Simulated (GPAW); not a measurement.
The system is CdBr.

```
Cd Br
1.0
     0.00000    3.07239    3.07239
     3.07239    0.00000    3.07239
     3.07239    3.07239    0.00000
Cd Br
1 1
Direct
  0.00000 0.00000 0.00000
  0.50000 0.50000 0.50000
```

The cell was built by a generator and needn't be a form met in nature.

| Item | Value |
| --- | --- |
| Program | GPAW 26.7.0 |
| Task | relaxation of cell and atoms |
| Functional | LDA |
| Potentials or basis | the program's PAW data sets (release 1.2.1) made for this functional |
| Cutoff | 600 eV |
| Basis | pw |
| k mesh | 6 × 6 × 6 |
| Occupations | fermi-dirac, width 0.05 eV |
| Spin | no spin polarisation |

At the start: pressure -2.9 GPa; volume 29.00 Å³/atom.

Q: How do energy, volume and symmetry change on relaxing?

A: Over 4 steps the energy falls by 24.1 meV/atom and the volume is 26.49 Å³/atom (-8.7 %); space group Fm-3m (No. 225, to 0.05 Å).

The path:
```csv
step,energy change (eV),largest force (eV/Å),pressure (GPa),volume (Å³)
1,0.0000,0.0000,-2.88,58.00
2,-0.0108,0.0000,-2.59,57.36
3,-0.0472,0.0000,0.44,52.33
4,-0.0482,0.0000,-0.05,52.98
```

Final structure:
```cif
data_structure
_symmetry_space_group_name_H-M 'P 1'
_symmetry_Int_Tables_number 1
_cell_length_a 4.2158
_cell_length_b 4.2158
_cell_length_c 4.2158
_cell_angle_alpha 60.000
_cell_angle_beta 60.000
_cell_angle_gamma 60.000
_cell_volume 52.98
loop_
_atom_site_label
_atom_site_type_symbol
_atom_site_fract_x
_atom_site_fract_y
_atom_site_fract_z
_atom_site_occupancy
Cd1 Cd 0.00000 0.00000 0.00000 1
Br1 Br 0.50000 0.50000 0.50000 1
```

Caveat: the real-space grid changes only in steps as the cell moves; an odd number of electrons without spin polarisation forces a metal; a magnetic or distorted state may lie lower.

The LDA cell relaxation behind this (2 atoms in its input) took 14 s (wall time) on one thread of AMD EPYC 9R45 (Zen 5). The host was shared, so the time is rough.
